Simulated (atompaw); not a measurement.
# A PAW (atompaw) potential for Pm, from input to tests

Task: generate the file, and judge it by its logarithmic derivatives, its ghosts and its cutoff.

The numbers are computed with atompaw 4.2.0.5 (PBE, scalar-relativistic, spin-unpolarised reference atom).

## (1) The atom and the settings

Typed settings, in words:

* element: promethium (Pm, Z = 61)
* type: PAW
* frozen core: [Kr] 4d10
* valence charge: 15
* reference configuration: 4f5 5s2 5p6 5d0 6s1 6p0 (charge +1)
* partial waves: 5s (bound): rc 1.65 bohr; 6s (bound): rc 3.00 bohr; 5p (bound): rc 2.55 bohr; 6p (bound, empty): rc 3.00 bohr; 5d (bound, empty): rc 3.00 bohr; 5d channel at 0.5 Ry: rc 3.00 bohr; 4f (bound): rc 1.60 bohr; 4f channel at 0.45 Ry: rc 1.60 bohr
* local potential: vpsmatchnc scheme with l = 4 at 0 Ry, radius 2.00 bohr
* core correction: smooth core density matched at 1.80 bohr
* augmentation charge: sinc compensation charge, radius 2.35 bohr; PAW radius 3.00 bohr; waves and projectors: custom polynom gramschmidtortho

## (2) Generation

Input file Pm.input:

```
Pm 61
GGA-PBE scalarrelativistic loggrid 2001 logderivrange -6 5 276
6 6 5 4 0 0
6 0 1
6 1 0
5 2 0
4 3 5
0 0 0
c
c
c
c
v
v
c
c
c
v
v
c
c
v
v
3
3.00 2.35 2.00 1.80
n
n
y
0.5
n
y
0.45
n
custom polynom gramschmidtortho sinc
4 0 vpsmatchnc
1.65
3.00
2.55
3.00
3.00
3.00
1.60
1.60
PWSCFOUT
UPFDX 0.0125d0 UPFXMIN -7.d0 UPFZMESH 61.d0
END
```

Run with:

```
$ atompaw < Pm.input > Pm.log
```

The output, the file Pm (summary file):

```text
 Completed calculations for Pm (AE)

 Exchange-correlation type: GGA, Perdew-Burke-Ernzerhof

 Radial integration grid is logarithmic 
 r0 =   1.1058793E-04 h =   6.7458638E-03   n =      2001 rmax =   8.0000000E+01

 Scalar relativistic calculation

 AEatom converged in  40 iterations
   nz     =  61.00
   delta  =       7.853333834624E-16

 All Electron Orbital energies:         
  n  l      occupancy      energy
  1  0      2.0000000E+00 -3.3096842E+03
  2  0      2.0000000E+00 -5.3847892E+02
  3  0      2.0000000E+00 -1.1776642E+02
  4  0      2.0000000E+00 -2.3767430E+01
  5  0      2.0000000E+00 -3.5234913E+00
  6  0      1.0000000E+00 -6.1081189E-01
  2  1      6.0000000E+00 -4.8089671E+02
  3  1      6.0000000E+00 -9.9688573E+01
  4  1      6.0000000E+00 -1.7836679E+01
  5  1      6.0000000E+00 -2.1111764E+00
  6  1      0.0000000E+00 -3.8765009E-01
  3  2      1.0000000E+01 -7.4923240E+01
  4  2      1.0000000E+01 -9.4628819E+00
  5  2      0.0000000E+00 -5.3398504E-01
  4  3      5.0000000E+00 -5.9919043E-01

 Total energy
   Total                    :   -20040.70008109030096

 ---
 Completed calculations for Pm (SC)

 Exchange-correlation type: GGA, Perdew-Burke-Ernzerhof

 Radial integration grid is logarithmic 
 r0 =   1.1058793E-04 h =   6.7458638E-03   n =      2001 rmax =   8.0000000E+01

 Scalar relativistic calculation

 SCatom converged in   3 iterations
   nz     =  61.00
   delta  =       2.775138440115E-17

 Valence Electron Orbital energies:         
  n  l      occupancy      energy
   5  0      2.0000000E+00 -3.5234913E+00
   6  0      1.0000000E+00 -6.1081189E-01
   5  1      6.0000000E+00 -2.1111764E+00
   6  1      0.0000000E+00 -3.8765009E-01
   5  2      0.0000000E+00 -5.3398504E-01
   4  3      5.0000000E+00 -5.9919043E-01

 Total energy
   Total                    :   -20040.70008109149057
   Valence                  :     -568.44854605917567

 PAW parameters: 
       lmax =            3
         rc =    3.0147036244253580     
        irc =         1515
   rc_shape =    2.3646744154388086     
    rc_vloc =    2.0111996689564395     
    rc_core =    1.8054164878371330     
   Vloc: VPS match (norm-conservation) with l= 4;e=   0.0000E+00
   Projector type: polynomial pseudization + Gram-Schmidt ortho.
   Sinc^2 compensation charge shape zeroed at   2.3647E+00

 Number of basis functions     8
 No.   n  nodes  l      Energy         Cp coeff         Occ
  1    5    4    0   -0.3523491E+01  0.1000000E+01  0.2000000E+01
  2    6    5    0   -0.6108119E+00  0.4329599E+00  0.1000000E+01
  3    5    3    1   -0.2111176E+01  0.1000000E+01  0.6000000E+01
  4    6    4    1   -0.3876501E+00  0.5915644E+00  0.0000000E+00
  5    5    2    2   -0.5339850E+00  0.1000000E+01  0.0000000E+00
  6  999    3    2    0.5000000E+00  0.4493929E+00  0.0000000E+00
  7    4    0    3   -0.5991904E+00  0.1000000E+01  0.5000000E+01
  8  999    1    3    0.4500000E+00  0.2994626E-01  0.0000000E+00

 Eigenvalues of overlap operator (in the basis of projectors):
    1        6.88530542E-02
    2        5.14448837E-01
    3        9.01684803E-01
    4        5.12276906E+00
    5        3.48863287E+01
    6        3.58087097E+02
    7        5.25739651E+02
    8        8.44939545E+02

 Orbital leakage outside PAW augmentation regions
   orb  is_core?  %out_of_sphere
   1 0    T           0.00
   2 0    T           0.00
   3 0    T           0.00
   4 0    T           0.00
   5 0    F           0.59
   6 0    F          76.95
   2 1    T           0.00
   3 1    T           0.00
   4 1    T           0.00
   5 1    F           3.01
   6 1    F          91.57
   3 2    T           0.00
   4 2    T           0.00
   5 2    F          37.41
   4 3    F           1.78

 Summary of PAW energies
   Total valence energy     :   -568.44854483532117
   Smooth energy            :      8.24358318947142
   One center               :   -576.69212802479262
   Smooth kinetic           :     32.58305921214443
   Vloc energy              :    -24.33115203919136
   Smooth exch-corr         :    -10.94799273494786
   One-center xc            :   -446.03139346049107
```

Run time: 12 s. Hardware: 1 thread, shared host.

Partial waves on a coarse radial grid (AE all-electron, PS pseudo):

```csv
r (bohr),5d AE,5d PS
0.115,0.1523,0.0003
0.231,0.0847,0.0027
0.346,-0.1249,0.0088
0.462,-0.2481,0.0205
0.577,-0.2497,0.0387
0.692,-0.1709,0.0642
0.808,-0.0537,0.0974
0.923,0.0714,0.1375
1.038,0.1900,0.1838
1.154,0.2956,0.2353
1.269,0.3841,0.2895
1.385,0.4566,0.3451
1.500,0.5131,0.3991
1.615,0.5558,0.4498
1.731,0.5868,0.4957
1.846,0.6075,0.5344
1.962,0.6198,0.5653
2.077,0.6252,0.5875
2.192,0.6249,0.6011
2.308,0.6202,0.6068
2.423,0.6119,0.6054
2.538,0.6009,0.5983
2.654,0.5876,0.5869
2.769,0.5729,0.5727
2.885,0.5567,0.5567
3.000,0.5398,0.5398
```

## (3) Does it scatter like the atom?

Taken from the files of the generation run. The phase is arctan(r·u′/u) with u = r·R, unwrapped, with energies in Ry. A pole is an energy at which the radial function vanishes at the test radius. The pseudo phase is shifted by a multiple of π to meet the all-electron one at the reference energy. Levels narrower than the energy grid can be missing from the poles. The last column is the largest difference on the grid between −1 and +1 Ry.

| channel | radius (bohr) | reference (Ry) | poles AE | poles PS | window around the reference with phases within 0.05 rad (Ry) | largest difference near zero (rad) |
| --- | --- | --- | --- | --- | --- | --- |
| s | 3.02 | -0.61 | -3.46, 2.10 | -3.46, -2.50, 2.00 | -2.4 to 3.4 | 0.003 |
| p | 3.02 | -0.39 | -1.94, 3.34 | -1.94, 1.18, 4.86 | below 0.2 | 0.459 |
| d | 3.02 | -0.53 | 0.23 | 0.23, 4.76 | below 2.2 | 0.000 |
| f | 3.02 | -0.60 | -0.55, 2.87 | -0.55, 2.88 | below 4.8 | 0.000 |

Phases (rad) along the scan:

```csv
E (Ry),p AE,p PS,s AE,s PS
-6.00,1.420,1.419,1.415,4.556
-5.52,1.411,1.410,1.405,4.545
-5.04,1.401,1.399,1.392,4.532
-4.56,1.388,1.386,1.374,4.514
-4.08,1.371,1.369,1.338,4.477
-3.60,1.347,1.345,0.576,3.702
-3.12,1.305,1.303,-1.742,1.396
-2.64,1.194,1.191,-1.797,1.326
-2.16,-1.045,-1.045,-1.846,-1.839
-1.68,-1.695,-1.697,-1.916,-1.913
-1.20,-1.798,-1.799,-2.041,-2.040
-0.72,-1.890,-1.891,-2.348,-2.348
-0.24,-2.039,-2.040,-3.307,-3.306
0.24,-2.405,-2.444,-4.197,-4.197
0.72,-3.458,-3.884,-4.479,-4.481
1.20,-4.226,-4.742,-4.599,-4.604
1.68,-4.473,-6.243,-4.669,-4.676
2.16,-4.584,-7.423,-4.718,-4.729
2.64,-4.649,-7.630,-4.758,-4.777
3.12,-4.695,-7.718,-4.797,-4.832
3.60,-4.732,-7.771,-4.841,-4.911
4.08,-4.765,-7.808,-4.899,-5.077
4.56,-4.800,-7.838,-4.994,-5.754
```

## (4) Plane-wave convergence, by spherical Bessel functions

A separate test, outside the generator: the pseudo-atom's Hamiltonian at the reference potential is diagonalised in spherical Bessel functions j_l(qr) that vanish at 20 bohr, with q² up to the cutoff.

All-electron valence levels (Ry): 5s -3.5235, 6s -0.6108, 5p -2.1112, 6p -0.3877, 5d -0.5340, 4f -0.5992. The lowest levels of each channel (Ry) by cutoff; the last column sums, over occupied levels, occupation times the distance from the level at 400 Ry. A positive value at high cutoff is not a bound level.

| cutoff (Ry) | s #1 | s #2 | s #3 | p #1 | p #2 | d #1 | f #1 | Σ f·Δε (mRy) |
| --- | --- | --- | --- | --- | --- | --- | --- | --- |
| 8 | -3.5007 | -0.6107 | -0.1996 | -2.0872 | -0.3874 | -0.5315 | -0.0849 | 2761.0 |
| 15 | -3.5135 | -0.6108 | -0.1997 | -2.1106 | -0.3876 | -0.5338 | -0.0854 | 2592.5 |
| 25 | -3.5229 | -0.6146 | -0.6107 | -2.1111 | -0.3876 | -0.5340 | -0.1163 | 2416.1 |
| 40 | -3.5234 | -2.0789 | -0.6108 | -2.1112 | -0.3876 | -0.5340 | -0.5854 | 69.4 |
| 50 | -3.5235 | -2.3630 | -0.6108 | -2.1112 | -0.3876 | -0.5340 | -0.5953 | 19.4 |
| 70 | -3.5235 | -2.4848 | -0.6108 | -2.1112 | -0.3876 | -0.5340 | -0.5979 | 6.7 |
| 100 | -3.5235 | -2.5001 | -0.6108 | -2.1112 | -0.3876 | -0.5340 | -0.5990 | 1.1 |
| 110 | -3.5235 | -2.5005 | -0.6108 | -2.1112 | -0.3876 | -0.5340 | -0.5990 | 0.7 |
| 140 | -3.5235 | -2.5008 | -0.6108 | -2.1112 | -0.3876 | -0.5340 | -0.5991 | 0.2 |
| 400 | -3.5235 | -2.5008 | -0.6108 | -2.1112 | -0.3876 | -0.5340 | -0.5992 | 0.0 |

The sum stays within 10 mRy from 70 Ry and within 1 mRy from 110 Ry. The sum leaves out empty levels, which can need more. Ghost test: ghost state, bound below the all-electron valence or empty levels of the same l: s at -34.0 eV.

## (5) Outcome

| quantity | value |
| --- | --- |
| cutoffs for 10 and 1 mRy, occupied levels | 70 Ry and 110 Ry |
| bound ghosts | s at -34.02 eV |
| largest phase difference near zero energy, channels read | 0.459 rad |
| lowest eigenvalue of the overlap (Bessel basis) | 0.602 (s) |
| share of valence orbitals outside the PAW sphere | 5s 1 %, 6s 77 %, 5p 3 %, 6p 92 %, 5d 37 %, 4f 2 % |
| UPF file | written |

In words: A bound ghost (s) makes it unfit for use: electrons can fall into a state that the atom doesn't have. The potential is of middling hardness: the looser tolerance needs 70 Ry. The slowest occupied level is 4f: taken alone it needs 80 Ry to come within 1 mRy, against 25 Ry for 5s. Of the channels read, p scatters worst near zero energy, by up to 0.46 rad. The pseudo curves have poles with no partner nearby in the atom's: s at -2.50 Ry, p at 1.18 Ry. At positive energy that is a spurious or a displaced resonance. These are tests on the free atom; a crystal test is still owed.
